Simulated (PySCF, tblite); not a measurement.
# C5H9NSeSi2: geometry, infrared bands and NMR shifts

What infrared bands and NMR shifts should C5H9NSeSi2 (`[SiH3][Se][SiH2]c1ccncc1`) show?

Computed with tblite 0.8.0 and PySCF 2.14.0, with density-fitted response routines of our own, on a single molecule in the gas phase. Atoms count from 0, in the outputs and in this text.

## Step 1: The starting structure

18 atoms, charge 0, multiplicity 1; geometry from: force field or distance geometry start.

Bonds of the start (Å): Si0–Se1 2.24, Se1–Si2 2.31, Si2–C3 1.84, C3–C4 1.37, C4–C5 1.39, C5–N6 1.36, N6–C7 1.35, C7–C8 1.38, C8–C3 1.39, Si0–H9 1.45, Si0–H10 1.48, Si0–H11 1.49, Si2–H12 1.48, Si2–H13 1.48, C4–H14 1.08, C5–H15 1.08, C7–H16 1.08, C8–H17 1.09.

## Step 2: Relaxing the molecule with GFN2-xTB

The job: settings as JSON, then the geometry in Å.

```
{"job": {"kind": "relax", "xc": "GFN2-xTB", "basis": "xTB"}, "charge": 0, "multiplicity": 1}
Si    -3.957800     0.514200     0.062800
Se    -2.207700    -0.170900     1.280000
Si    -0.625100    -1.303400     0.037600
C      0.975900    -0.405900     0.135700
C      0.983600     0.941600    -0.096400
C      2.184000     1.648700    -0.032200
N      3.337700     1.005300     0.280100
C      3.317500    -0.325500     0.528700
C      2.153000    -1.072100     0.464300
H     -3.749700     0.487700    -1.374100
H     -4.434400     1.864400     0.447600
H     -5.097700    -0.412000     0.333400
H     -0.438300    -2.650500     0.617400
H     -1.098300    -1.344500    -1.361400
H      0.067900     1.453000    -0.348600
H      2.147700     2.712600    -0.219100
H      4.255200    -0.797300     0.773900
H      2.178000    -2.139000     0.664200
```

The run is started by

```
$ OMP_NUM_THREADS=1 python probes_run.py task.json out
```

One launch serves the whole session: the jobs run in the order shown.

Standard output:

```text
step      E/eV     max force
  0    -676.81844    1.865
  1    -676.94363    0.926
  2    -676.99143    0.681
  3    -677.02874    0.449
  4    -677.05086    0.399
  5    -677.07041    0.284
  6    -677.07839    0.213
  7    -677.08551    0.187
  8    -677.09055    0.191
  9    -677.09582    0.171
 10    -677.09998    0.180
 11    -677.10310    0.135
 12    -677.10589    0.173
 13    -677.10873    0.206
 14    -677.11112    0.170
 15    -677.11274    0.096
 16    -677.11375    0.094
 17    -677.11467    0.083
 18    -677.11579    0.082
 19    -677.11684    0.071
 20    -677.11760    0.058
 21    -677.11828    0.073
 22    -677.11919    0.092
 23    -677.12044    0.102
 24    -677.12186    0.102
 25    -677.12318    0.087
 26    -677.12440    0.084
 27    -677.12569    0.107
 28    -677.12711    0.113
 29    -677.12844    0.079
 30    -677.12939    0.058
 31    -677.13000    0.060
 32    -677.13043    0.049
 33    -677.13073    0.032
 34    -677.13095    0.033
 35    -677.13113    0.031
 36    -677.13132    0.038
 37    -677.13152    0.041
 38    -677.13169    0.033
 39    -677.13181    0.024
 40    -677.13187    0.015
 41    -677.13191    0.014
 42    -677.13196    0.020
 43    -677.13202    0.032
 44    -677.13210    0.036
 45    -677.13217    0.025
 46    -677.13222    0.014
 47    -677.13225    0.014
 48    -677.13229    0.018
 49    -677.13234    0.020
 50    -677.13239    0.020
 51    -677.13247    0.026
 52    -677.13257    0.029
 53    -677.13273    0.033
 54    -677.13290    0.029
 55    -677.13305    0.024
 56    -677.13315    0.021
 57    -677.13324    0.025
 58    -677.13335    0.025
 59    -677.13346    0.029
 60    -677.13356    0.024
 61    -677.13363    0.021
 62    -677.13370    0.022
 63    -677.13378    0.025
 64    -677.13387    0.020
 65    -677.13396    0.021
 66    -677.13404    0.019
 67    -677.13413    0.024
 68    -677.13425    0.027
 69    -677.13437    0.028
 70    -677.13448    0.024
 71    -677.13458    0.026
 72    -677.13467    0.032
 73    -677.13476    0.033
 74    -677.13488    0.029
 75    -677.13505    0.032
 76    -677.13530    0.050
 77    -677.13566    0.060
 78    -677.13616    0.074
 79    -677.13682    0.085
 80    -677.13760    0.079
 81    -677.13847    0.078
 82    -677.13913    0.066
 83    -677.13859    0.151
 84    -677.14016    0.076
 85    -677.14071    0.058
 86    -677.14198    0.058
 87    -677.14290    0.066
 88    -677.14398    0.068
 89    -677.14513    0.062
 90    -677.14644    0.091
 91    -677.14634    0.165
 92    -677.14858    0.114
 93    -677.14978    0.105
 94    -677.15208    0.145
 95    -677.15362    0.066
 96    -677.15459    0.061
 97    -677.15481    0.147
 98    -677.15700    0.063
 99    -677.15817    0.061
100    -677.16205    0.088
101    -677.16299    0.056
102    -677.16341    0.058
103    -677.16392    0.060
104    -677.16430    0.055
105    -677.16502    0.071
106    -677.16548    0.051
107    -677.16602    0.048
108    -677.16657    0.061
109    -677.16714    0.059
110    -677.16761    0.043
111    -677.16801    0.047
112    -677.16831    0.061
113    -677.16878    0.046
114    -677.16947    0.041
115    -677.16983    0.049
116    -677.17030    0.046
117    -677.17063    0.033
118    -677.17088    0.036
119    -677.17103    0.032
120    -677.17117    0.043
121    -677.17137    0.030
122    -677.17159    0.027
123    -677.17176    0.030
124    -677.17187    0.023
125    -677.17199    0.021
126    -677.17217    0.023
127    -677.17226    0.025
128    -677.17238    0.020
129    -677.17244    0.015
130    -677.17248    0.017
131    -677.17253    0.018
132    -677.17259    0.020
133    -677.17268    0.020
134    -677.17278    0.023
135    -677.17287    0.025
136    -677.17295    0.029
137    -677.17304    0.026
138    -677.17315    0.022
139    -677.17331    0.024
140    -677.17341    0.021
141    -677.17350    0.019
142    -677.17357    0.018
143    -677.17363    0.016
144    -677.17368    0.021
145    -677.17373    0.016
146    -677.17377    0.014
147    -677.17382    0.013
148    -677.17386    0.018
149    -677.17391    0.016
150    -677.17395    0.013
151    -677.17399    0.016
152    -677.17403    0.015
153    -677.17408    0.015
154    -677.17415    0.019
155    -677.17424    0.020
156    -677.17436    0.031
157    -677.17448    0.032
158    -677.17460    0.025
159    -677.17471    0.025
160    -677.17481    0.020
161    -677.17490    0.020
162    -677.17498    0.021
163    -677.17510    0.027
164    -677.17525    0.034
165    -677.17548    0.038
166    -677.17585    0.053
167    -677.17634    0.063
168    -677.17685    0.133
169    -677.17783    0.069
170    -677.17891    0.093
171    -677.17925    0.068
172    -677.17981    0.052
173    -677.18049    0.102
174    -677.18110    0.078
175    -677.18257    0.078
176    -677.18446    0.115
177    -677.18604    0.132
178    -677.18244    0.318
179    -677.18753    0.087
180    -677.18820    0.046
181    -677.18784    0.197
182    -677.18934    0.035
183    -677.18963    0.038
184    -677.19002    0.091
185    -677.19034    0.050
186    -677.19062    0.032
187    -677.19099    0.034
188    -677.19130    0.050
189    -677.19161    0.049
190    -677.19199    0.040
191    -677.19228    0.048
192    -677.19258    0.047
193    -677.19268    0.084
194    -677.19337    0.037
195    -677.19378    0.039
196    -677.19436    0.036
197    -677.19457    0.047
198    -677.19481    0.047
199    -677.19496    0.056
200    -677.19518    0.035
201    -677.19532    0.025
202    -677.19545    0.020
203    -677.19551    0.021
204    -677.19560    0.016
205    -677.19573    0.024
206    -677.19582    0.027
207    -677.19590    0.024
208    -677.19595    0.017
209    -677.19599    0.013
210    -677.19603    0.014
211    -677.19608    0.017
212    -677.19612    0.016
213    -677.19616    0.019
214    -677.19620    0.015
215    -677.19627    0.013
216    -677.19630    0.015
217    -677.19635    0.016
218    -677.19638    0.013
219    -677.19639    0.010
220    -677.19641    0.009
```

The steps of the relaxation: (not every step is listed)

```
step  energy from step 0 (eV)  largest force (eV/Å)
   0                   0.0000                1.8652
   1                  -0.1252                0.9255
   2                  -0.1730                0.6806
   3                  -0.2103                0.4488
   4                  -0.2324                0.3994
   5                  -0.2520                0.2841
   6                  -0.2600                0.2126
   7                  -0.2671                0.1875
   8                  -0.2721                0.1906
  28                  -0.3087                0.1132
  48                  -0.3139                0.0177
  68                  -0.3158                0.0266
  88                  -0.3255                0.0680
 108                  -0.3481                0.0615
 128                  -0.3539                0.0201
 148                  -0.3554                0.0185
 168                  -0.3584                0.1335
 188                  -0.3729                0.0496
 208                  -0.3775                0.0168
 215                  -0.3778                0.0128
 216                  -0.3779                0.0147
 217                  -0.3779                0.0156
 218                  -0.3779                0.0129
 219                  -0.3779                0.0105
 220                  -0.3780                0.0092
```

Close pairs (by a distance rule), those that changed most:

```
   bond  before (Å)  after (Å)  change (Å)
 Si2–C3       1.838      1.886      +0.048
Si0–Se1       2.239      2.277      +0.038
  C5–N6       1.357      1.322      -0.036
Si0–H11       1.493      1.458      -0.035
  N6–C7       1.354      1.322      -0.032
Si0–H10       1.483      1.453      -0.030
  C3–C4       1.367      1.390      +0.022
Se1–Si2       2.309      2.287      -0.021
```

The end geometry stands in the next job.

## Step 3: Vibrational analysis with GFN2-xTB

The job: settings as JSON, then the geometry in Å.

```
{"job": {"kind": "ir", "xc": "GFN2-xTB", "basis": "xTB"}, "charge": 0, "multiplicity": 1}
Si    -4.229269     0.051689    -0.070672
Se    -2.208128     1.067041     0.193802
Si    -0.814312    -0.736621     0.003621
C      0.961629    -0.120515     0.153020
C      1.284585     1.206063     0.412839
C      2.618790     1.568836     0.512544
N      3.615459     0.712418     0.372033
C      3.315919    -0.551335     0.124525
C      2.016684    -1.016095     0.006076
H     -4.213542    -0.650661    -1.348476
H     -5.179838     1.150174    -0.039565
H     -4.410083    -0.885598     1.031709
H     -1.123338    -1.684959     1.076860
H     -1.038976    -1.365016    -1.300386
H      0.504211     1.945306     0.534357
H      2.906407     2.592733     0.713624
H      4.161154    -1.219074     0.016410
H      1.823889    -2.058071    -0.198256
```

Standard output:

```text
mode    cm-1     km/mol
  1      16.7      0.42
  2      23.5      2.46
  3      51.5      0.13
  4      59.8      0.47
  5      96.5      0.72
  6     136.6      0.30
  7     202.1      2.36
  8     316.4      0.03
  9     359.2     39.35
 10     374.0     30.69
 11     387.4      3.78
 12     413.4     28.81
 13     485.2     43.50
 14     516.6     71.71
 15     533.3     43.58
 16     567.6      6.50
 17     628.9      2.64
 18     662.8    439.80
 19     698.1      0.91
 20     714.7    169.69
 21     747.5    333.82
 22     749.2    384.81
 23     761.2     95.43
 24     775.0      0.89
 25     779.4    447.26
 26     888.0      0.01
 27     914.7      0.00
 28     923.1      0.00
 29    1002.8     18.81
 30    1105.4      3.58
 31    1123.2      5.18
 32    1153.7     37.95
 33    1209.9      0.12
 34    1262.1      1.10
 35    1276.0      5.34
 36    1364.0     22.44
 37    1454.6     27.54
 38    1545.3      2.38
 39    1575.0     52.17
 40    2233.8    260.35
 41    2243.3    126.78
 42    2300.5    355.31
 43    2302.5    171.44
 44    2352.1    208.60
 45    3050.8     36.92
 46    3052.7     22.63
 47    3060.2     34.54
 48    3084.0     38.88
```

Which atoms move in the most intense modes:

```
cm⁻¹  km/mol                                  atoms
 663   439.8                     H13 37 %, H12 37 %
 748   333.8                      H10 48 %, H9 38 %
 749   384.8                     H10 45 %, H11 37 %
 779   447.3  H11 32 %, H9 31 %, H12 16 %, H13 15 %
2234   260.4                     H12 59 %, H13 36 %
2300   355.3                      H11 50 %, H9 45 %
2302   171.4                      H9 51 %, H11 46 %
2352   208.6                               H10 96 %
```

## Step 4: Nuclear shieldings: PBE0/pcSseg-1

Settings changed since step 3:

```diff
@@ -1,2 +1,2 @@
-{"job": {"kind": "ir", "xc": "GFN2-xTB", "basis": "xTB"}, "charge": 0, "multiplicity": 1}
+{"job": {"kind": "nmr", "xc": "PBE0", "basis": "pcSseg-1"}, "charge": 0, "multiplicity": 1}
 Si    -4.229269     0.051689    -0.070672
```

With the program's defaults for keys left out, this is: GIAO PBE0/pcSseg-1 NMR shielding, non-relativistic, gas phase.

Standard output:

```text
coarse grid: 73424 points
cycle   1  E = -3230.1012974636  dE =  2.560e-01  |g| = 7.169e-01  |ddm| = 4.260e+00
cycle   2  E = -3230.1058196401  dE = -4.522e-03  |g| = 4.661e-01  |ddm| = 9.165e-01
cycle   3  E = -3230.1362129867  dE = -3.039e-02  |g| = 1.747e-01  |ddm| = 5.877e-01
cycle   4  E = -3230.1425542727  dE = -6.341e-03  |g| = 5.170e-02  |ddm| = 1.785e-01
cycle   5  E = -3230.1429832037  dE = -4.289e-04  |g| = 1.788e-02  |ddm| = 5.863e-02
cycle   6  E = -3230.1430645152  dE = -8.131e-05  |g| = 4.058e-03  |ddm| = 2.067e-02
cycle   7  E = -3230.1430683945  dE = -3.879e-06  |g| = 1.345e-03  |ddm| = 5.041e-03
final grid: 152312 points
cycle   8  E = -3230.1431014309  dE =  6.125e-07  |g| = 2.035e-03  |ddm| = 4.077e-03
cycle   9  E = -3230.1430991695  dE =  2.261e-06  |g| = 3.469e-03  |ddm| = 5.674e-03
cycle  10  E = -3230.1431025416  dE = -3.372e-06  |g| = 4.146e-04  |ddm| = 3.756e-03
cycle  11  E = -3230.1431025827  dE = -4.114e-08  |g| = 4.987e-05  |ddm| = 4.015e-04
cycle  12  E = -3230.1431025832  dE = -5.311e-10  |g| = 9.659e-06  |ddm| = 5.543e-05
converged SCF energy = -3230.1431025832

GIAO shielding tensors (ppm)
atom      isotropic    diamagn.    paramagn.     s11        s22        s33       span
  0 Si     412.978     879.530    -466.552    377.704    405.633    455.597     77.893
  1 Se    2462.446    3006.905    -544.459   2321.022   2470.785   2595.530    274.509
  2 Si     380.545     882.843    -502.298    331.212    366.339    444.085    112.873
  3 C       43.540     261.642    -218.102    -58.171     -2.977    191.768    249.939
  4 C       52.621     256.157    -203.537    -66.030     46.084    177.808    243.839
  5 C       31.126     251.038    -219.912    -80.386     26.355    147.409    227.796
  6 N      -97.719     331.511    -429.229   -424.373   -178.450    309.666    734.039
  7 C       32.696     250.640    -217.943    -77.282     27.488    147.883    225.165
  8 C       53.593     255.978    -202.385    -64.100     51.013    173.866    237.966
  9 H       26.878      28.396      -1.518     22.300     24.697     33.637     11.337
 10 H       26.932      28.185      -1.253     22.338     24.589     33.869     11.531
 11 H       26.866      28.224      -1.357     22.292     24.559     33.748     11.456
 12 H       26.177      30.992      -4.815     21.011     25.354     32.165     11.155
 13 H       26.202      31.276      -5.074     20.944     25.416     32.245     11.301
 14 H       23.957      34.698     -10.742     18.408     21.604     31.857     13.449
 15 H       22.646      28.778      -6.132     18.320     22.018     27.600      9.280
 16 H       22.691      27.729      -5.038     18.491     22.598     26.984      8.493
 17 H       24.228      33.189      -8.961     20.506     22.195     29.984      9.478
```

It took 2 min on 1 thread of Arm Neoverse N1, shared host; peak memory 1.1 GiB.

Shifts follow as δ = σ(reference) − σ, with reference shieldings (ppm) from runs at the same level and on the same kind of geometry: 1H TMS 31.72, 13C TMS 186.9, 29Si TMS 349.2, 15N NH3 267.7, 77Se Me2Se 1758. The references are single molecules in the gas phase, so shifts against H2O, NH3, PH3, H3PO4 or CFCl3 are not on the usual liquid scales and can be off by tens of ppm. Atoms listed in one row are averaged.

```
       atoms                                         environment  σ (ppm)  δ (ppm)
      C5, C7                 aromatic CH next to a ring nitrogen     31.9    155.0
          C3                         substituted aromatic carbon     43.5    143.4
      C4, C8                                         aromatic CH     53.1    133.8
    H15, H16  hydrogen on an aromatic CH next to a ring nitrogen    22.67     9.05
    H14, H17                          hydrogen on an aromatic CH    24.09     7.62
    H12, H13               hydrogen on a silicon bonded to C, Se    26.19     5.53
H9, H10, H11                  hydrogen on a silicon bonded to Se    26.89     4.82
         Si2                        silicon bonded to C, Se, 2 H    380.5    -31.4
         Si0                           silicon bonded to Se, 3 H    413.0    -63.8
         Se1                             selenium bonded to 2 Si     2462     -704
          N6                         pyridine-type ring nitrogen    -97.7    365.4
```

Charges from the same density, by scheme (e):

```
 atoms  Mulliken    IAO  Hirshfeld  ESP fit
   Si0      0.51   0.50       0.29     0.34
   Se1     -0.65  -0.35      -0.13    -0.31
   Si2      0.73   0.64       0.30    -0.08
    C3     -0.33  -0.24      -0.08     0.70
C4, C8     -0.16  -0.17      -0.05    -0.80
C5, C7      0.17  -0.01       0.02     0.60
    N6     -0.41  -0.27      -0.16    -0.74
```

Mayer bond orders: Si0–Se1 0.93, Se1–Si2 0.94, Si2–C3 0.88, C3–C4 1.40, C4–C5 1.39, C5–N6 1.48, N6–C7 1.48, C7–C8 1.40, C8–C3 1.41.

Ring of atoms C3, C4, C5, N6, C7, C8: NICS(0) -6.7, NICS(1) -11.2, NICS(1)zz -28.1 ppm (means of both faces).

The fields below are evaluated on a grid from the run's orbitals.

Frontier orbitals at PBE0/pcSseg-1, with the share of their density that lies nearest to each atom:

```
orbital  energy (eV)                                   lies on
   HOMO        -7.03                                  Se1 80 %
   LUMO        -1.28  C3 26 %; N6 22 %; C5, C8 about 10 % each
```

ELF in a plane through or near 14 of the atoms.

Values, 10 rows by 14 columns:
```
0.00 0.00 0.00 0.00 0.00 0.00 0.00 0.00 0.00 0.00 0.00 0.00 0.00 0.00
0.00 0.00 0.00 0.00 0.02 0.00 0.00 0.00 0.00 0.00 0.00 0.00 0.00 0.00
0.00 0.00 0.00 0.26 1.00 0.06 0.86 0.02 0.45 0.48 0.02 0.21 0.06 0.00
0.00 0.00 0.01 0.05 0.82 0.62 1.00 0.28 0.78 0.42 0.13 1.00 0.99 0.00
0.00 0.00 0.54 0.96 0.88 0.70 0.63 0.04 0.49 0.34 0.38 0.79 0.93 0.00
0.00 0.00 0.02 0.26 0.50 0.50 0.39 0.45 0.15 0.34 0.09 0.14 0.07 0.00
0.00 0.00 0.21 1.00 0.55 0.44 0.21 0.14 0.22 0.04 0.18 0.20 0.01 0.00
0.00 0.00 0.01 0.92 0.01 1.00 0.57 0.05 0.15 0.01 0.00 0.00 0.00 0.00
0.00 0.00 0.00 0.00 0.00 0.38 0.02 0.00 0.00 0.00 0.00 0.00 0.00 0.00
0.00 0.00 0.00 0.00 0.00 0.00 0.00 0.00 0.00 0.00 0.00 0.00 0.00 0.00
```
The map spans 15.4 Å across and 10.2 Å up, centred on the molecule. Atoms in the plane (x, y in Å): Si0 (4.2, 0.3), Se1 (2.1, 1.2), Si2 (0.9, -0.7), C3 (-1.0, -0.2), C4 (-1.4, 1.2), C5 (-2.7, 1.5), N6 (-3.7, 0.5), C7 (-3.3, -0.7), C8 (-2.0, -1.1), H10 (5.1, 1.4), H14 (-0.6, 2.0), H15 (-3.1, 2.5), H16 (-4.1, -1.5), H17 (-1.7, -2.2).

log10 of the density (e/Å³) in the same plane.

Values, 10 rows by 14 columns:
```
-4.0 -4.0 -4.0 -4.0 -4.0 -4.0 -4.0 -4.0 -4.0 -4.0 -4.0 -4.0 -4.0 -4.0
-4.0 -4.0 -4.0 -3.5 -2.7 -3.2 -3.6 -3.8 -3.4 -3.2 -4.0 -4.0 -4.0 -4.0
-4.0 -4.0 -4.0 -2.0 -0.4 -1.5 -1.3 -1.9 -1.6 -1.4 -2.2 -2.2 -2.6 -3.8
-4.0 -4.0 -2.7 -1.3  0.2 -0.1  0.3 -1.0 -0.4  0.0 -1.1 -0.5 -1.4 -3.1
-4.0 -4.0 -1.8  0.1  0.4  0.1  0.1 -1.1 -0.1  0.8 -0.3 -0.1 -1.2 -3.0
-4.0 -4.0 -2.2 -0.4  0.3 -0.1  0.9 -0.1 -0.1 -0.8 -0.5 -0.5 -1.9 -3.4
-4.0 -4.0 -2.1  0.1  0.1  1.7 -0.6 -0.6 -0.4 -1.6 -1.4 -1.3 -2.5 -4.0
-4.0 -4.0 -2.9 -1.5 -1.7 -0.2 -1.3 -1.8 -1.5 -2.4 -2.9 -2.9 -3.6 -4.0
-4.0 -4.0 -4.0 -3.5 -3.1 -2.1 -2.6 -3.0 -2.9 -3.5 -4.0 -4.0 -4.0 -4.0
-4.0 -4.0 -4.0 -4.0 -4.0 -4.0 -4.0 -4.0 -4.0 -4.0 -4.0 -4.0 -4.0 -4.0
```
The map spans 15.4 Å across and 10.2 Å up, centred on the molecule. Atoms in the plane (x, y in Å): Si0 (4.2, 0.3), Se1 (2.1, 1.2), Si2 (0.9, -0.7), C3 (-1.0, -0.2), C4 (-1.4, 1.2), C5 (-2.7, 1.5), N6 (-3.7, 0.5), C7 (-3.3, -0.7), C8 (-2.0, -1.1), H10 (5.1, 1.4), H14 (-0.6, 2.0), H15 (-3.1, 2.5), H16 (-4.1, -1.5), H17 (-1.7, -2.2).

On the surface of density 0.002 e/bohr³ the electrostatic potential runs from -1.63 V near N6 to 1.51 V near H9.

## Step 5: What came out

```
                                                               quantity                       value
                              strongest single infrared mode (GFN2-xTB)        779 cm⁻¹, 447 km/mol
                                           zero-point energy (GFN2-xTB)               73.7 kcal/mol
13C shifts against TMS (PBE0/pcSseg-1, means over atoms taken as alike)     155.0, 143.4, 133.8 ppm
 1H shifts against TMS (PBE0/pcSseg-1, means over atoms taken as alike)  9.05, 7.62, 5.53, 4.82 ppm
                                29Si shifts against TMS (PBE0/pcSseg-1)            -31.4, -63.8 ppm
                              77Se shifts against Me2Se (PBE0/pcSseg-1)                    -704 ppm
                                 15N shifts against NH3 (PBE0/pcSseg-1)                   365.4 ppm
                                  surface potential, least and greatest          -1.63 V and 1.51 V
```

What this shows: The optimisation took 220 steps and gained 0.378 eV; among the close pairs (by a distance rule), Si2–C3 changed most, from 1.838 to 1.886 Å. No mode is imaginary among the 48: a minimum at this level. The strongest single mode, at 779 cm⁻¹, is carried by H11, H9, H12, H13. GFN2-xTB is a fitted tight-binding method: band positions and strengths are rough. Its intensities can rank the bands wrongly. At PBE0/pcSseg-1: The largest span, 734 ppm, is at N6, where the paramagnetic term is -429 ppm. NICS(1)zz of -28 ppm above the planar ring from C3 marks a diatropic (aromatic) ring current. By nearest atom (PBE0/pcSseg-1), the HOMO sits on Se1 80 % and the LUMO on C3 26 %; N6 22 %. Spin-orbit coupling is left out, which matters for shieldings and couplings at and beside the heavy atoms.
